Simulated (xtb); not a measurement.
# GFN1-xTB run of Ge2SiH8O (SMILES [GeH3][O][SiH2][GeH3])

Aim: the vertical singlet–triplet gap of Ge2SiH8O at GFN1-xTB, from 2 runs. 

The results are computed with xtb 6.7.1.

11 further runs of the same task are left out: 11 set aside as unsound or not needed.

### Step 1. The structure to begin with

Ge2SiH8O has 12 atoms, charge 0, and is taken as a singlet. SMILES: `[GeH3][O][SiH2][GeH3]`. Geometry: a GFN2-xTB relaxation, a rough one for these elements and not checked as a minimum. This is one conformer, not always the lowest.

Bond lengths: Ge1–O2 1.736 Å, O2–Si3 1.624 Å, Si3–Ge4 2.322 Å, Ge1–H5 1.493 Å, Ge1–H6 1.498 Å, Ge1–H7 1.498 Å, Si3–H8 1.468 Å, Si3–H9 1.468 Å, Ge4–H10 1.500 Å, Ge4–H11 1.501 Å, Ge4–H12 1.501 Å. Some angles: Ge1–O2–Si3 142.5°, O2–Si3–Ge4 104.9°, O2–Ge1–H5 103.0°, O2–Ge1–H6 107.2°, O2–Ge1–H7 107.2°, O2–Si3–H8 109.1°, O2–Si3–H9 109.1°, Ge4–Si3–H8 112.9°, Ge4–Si3–H9 112.9°, Si3–Ge4–H10 117.5°.

### Step 2. Energy and forces at GFN1-xTB

File geom.xyz:

```xyz
12
start
Ge     0.09344     2.52697     0.33423
O      0.12981     0.80235     0.14297
Si    -0.77565    -0.46234    -0.32567
Ge     0.60372    -2.31249    -0.06567
H      1.45695     2.83657     0.85853
H     -0.17825     3.11652    -1.01561
H     -1.00444     2.84237     1.30327
H     -1.98061    -0.52707     0.50975
H     -1.20305    -0.25977    -1.71496
H      1.86549    -2.35578    -0.87643
H      1.08582    -2.62849     1.31989
H     -0.09323    -3.57885    -0.47031
```

Command:

```bash
$ xtb --grad --uhf 0 --gfn 1 -- geom.xyz | tee out.txt
```

The program printed:

```text
* xtb version 6.7.1
[...]
          :  # basis functions                  50          :
[...]
          :  # electrons                        26          :
[...]
          :  Hamiltonian                  GFN1-xTB          :
[...]
          :  net charge                          0          :
          :  unpaired electrons                  0          :
[...]
   *** convergence criteria satisfied after 12 iterations ***
[...]
         ::                     SUMMARY                     ::
         :::::::::::::::::::::::::::::::::::::::::::::::::::::
         :: total energy             -14.283988212968 Eh    ::
         :: gradient norm              0.038278785907 Eh/a0 ::
         :: HOMO-LUMO gap              4.138990049217 eV    ::
         ::.................................................::
         :: SCC energy               -14.376640953771 Eh    ::
         :: -> electrostatic           0.072956049000 Eh    ::
         :: repulsion energy           0.096743302149 Eh    ::
         :: dispersion energy         -0.004090561346 Eh    ::
         :: halogen bond corr.         0.000000000000 Eh    ::
         :: add. restraining           0.000000000000 Eh    ::
         :: total charge              -0.000000000000 e     ::
         :::::::::::::::::::::::::::::::::::::::::::::::::::::
[...]
        13        2.0000           -0.4221483             -11.4872 (HOMO)
        14                         -0.2700432              -7.3482 (LUMO)
[...]
     #   Z sym  total        # sym  WBO       # sym  WBO       # sym  WBO
 ---------------------------------------------------------------------------
     1  32 Ge   3.827 --     2 O    0.924     7 H    0.908     6 H    0.908
                             5 H    0.906     3 Si   0.109
     2   8 O    2.465 --     3 Si   1.431     1 Ge   0.924
     3  14 Si   4.365 --     2 O    1.431     4 Ge   0.968     9 H    0.855
                             8 H    0.855     1 Ge   0.109
     4  32 Ge   3.905 --     3 Si   0.968    12 H    0.919    11 H    0.910
                            10 H    0.910
     5   1 H    0.999 --     1 Ge   0.906
     6   1 H    0.996 --     1 Ge   0.908
     7   1 H    0.996 --     1 Ge   0.908
     8   1 H    0.993 --     3 Si   0.855
     9   1 H    0.993 --     3 Si   0.855
    10   1 H    0.991 --     4 Ge   0.910
[...]
          | TOTAL ENERGY              -14.283988212968 Eh   |
          | GRADIENT NORM               0.038278785907 Eh/α |
          | HOMO-LUMO GAP               4.138990049217 eV   |
           -------------------------------------------------
[...]
```

Standard error:

```text
normal termination of xtb
```

Wall time 0.037 s (1 thread of Intel Xeon Platinum 8488C (Sapphire Rapids), shared host).

### Step 3. The triplet

File input.xyz:

```xyz
12

Ge     0.093440     2.526970     0.334230
O      0.129810     0.802350     0.142970
Si    -0.775650    -0.462340    -0.325670
Ge     0.603720    -2.312490    -0.065670
H      1.456950     2.836570     0.858530
H     -0.178250     3.116520    -1.015610
H     -1.004440     2.842370     1.303270
H     -1.980610    -0.527070     0.509750
H     -1.203050    -0.259770    -1.714960
H      1.865490    -2.355780    -0.876430
H      1.085820    -2.628490     1.319890
H     -0.093230    -3.578850    -0.470310
```

Command:

```bash
$ xtb input.xyz --gfn 1 --chrg 0 --uhf 2 --grad > out.txt 2> xtb.err
```

The program printed:

```text
* xtb version 6.7.1
[...]
          :  # basis functions                  50          :
[...]
          :  # electrons                        26          :
[...]
          :  Hamiltonian                  GFN1-xTB          :
[...]
          :  net charge                          0          :
          :  unpaired electrons                  2          :
[...]
   *** convergence criteria satisfied after 19 iterations ***
[...]
         ::                     SUMMARY                     ::
         :::::::::::::::::::::::::::::::::::::::::::::::::::::
         :: total energy             -14.118383492105 Eh    ::
         :: gradient norm              0.061491938017 Eh/a0 ::
         :: HOMO-LUMO gap              0.108920465991 eV    ::
         ::.................................................::
         :: SCC energy               -14.211036232908 Eh    ::
         :: -> electrostatic           0.059577903036 Eh    ::
         :: repulsion energy           0.096743302149 Eh    ::
         :: dispersion energy         -0.004090561346 Eh    ::
         :: halogen bond corr.         0.000000000000 Eh    ::
         :: add. restraining           0.000000000000 Eh    ::
         :: total charge               0.000000000001 e     ::
         :::::::::::::::::::::::::::::::::::::::::::::::::::::
[...]
        14        0.8915           -0.2390285              -6.5043 (HOMO)
        15        0.1085           -0.2350257              -6.3954 (LUMO)
[...]
     #   Z sym  total        # sym  WBO       # sym  WBO       # sym  WBO
 ---------------------------------------------------------------------------
     1  32 Ge   3.896 --     6 H    0.913     7 H    0.913     5 H    0.912
                             2 O    0.878     3 Si   0.149
     2   8 O    2.453 --     3 Si   1.458     1 Ge   0.878
     3  14 Si   4.334 --     2 O    1.458     4 Ge   0.906     9 H    0.858
                             8 H    0.858     1 Ge   0.149
     4  32 Ge   3.861 --     3 Si   0.906    11 H    0.906    10 H    0.906
                            12 H    0.894
     5   1 H    0.997 --     1 Ge   0.912
     6   1 H    0.995 --     1 Ge   0.913
     7   1 H    0.995 --     1 Ge   0.913
     8   1 H    0.993 --     3 Si   0.858
     9   1 H    0.994 --     3 Si   0.858
    10   1 H    0.986 --     4 Ge   0.906
[...]
          | TOTAL ENERGY              -14.118383492105 Eh   |
          | GRADIENT NORM               0.061491938017 Eh/α |
          | HOMO-LUMO GAP               0.108920465991 eV   |
           -------------------------------------------------
[...]
```

Standard error:

```text
normal termination of xtb
```

Run time: 0.041 s. Hardware: 1 thread of Intel Xeon Platinum 8488C (Sapphire Rapids), shared host.

### Step 4. What came out

At GFN1-xTB:

| quantity | value |
| --- | --- |
| singlet: total energy | -14.28399 Eh |
| singlet: dipole moment | 3.32 D |
| singlet: HOMO energy | -11.49 eV |
| singlet: LUMO energy | -7.35 eV |
| singlet: HOMO–LUMO gap | 4.14 eV |
| singlet: dispersion energy | -10.74 kJ/mol |
| singlet: largest force on an atom | 1.420 eV/Å |
| triplet: total energy | -14.11838 Eh |
| triplet: dipole moment | 0.71 D |
| triplet: HOMO energy (partly filled) | -6.50 eV |
| triplet: LUMO energy | -6.40 eV |
| triplet: dispersion energy | -10.74 kJ/mol |
| triplet: largest force on an atom | 1.768 eV/Å |
| vertical energy of the triplet above the singlet | 4.506 eV |

In words: The method runs without spin polarisation, so open shells lack the exchange term that lowers high spin: such gaps come out too high and can have the wrong sign. The largest force (singlet) is 1.42 eV/Å: the shape isn't a stationary point for this species at this level. At this shape the triplet lies 4.51 eV (435 kJ/mol) above the singlet. Mulliken charges (singlet) run from -0.42 on O2 to +0.39 on Si3.
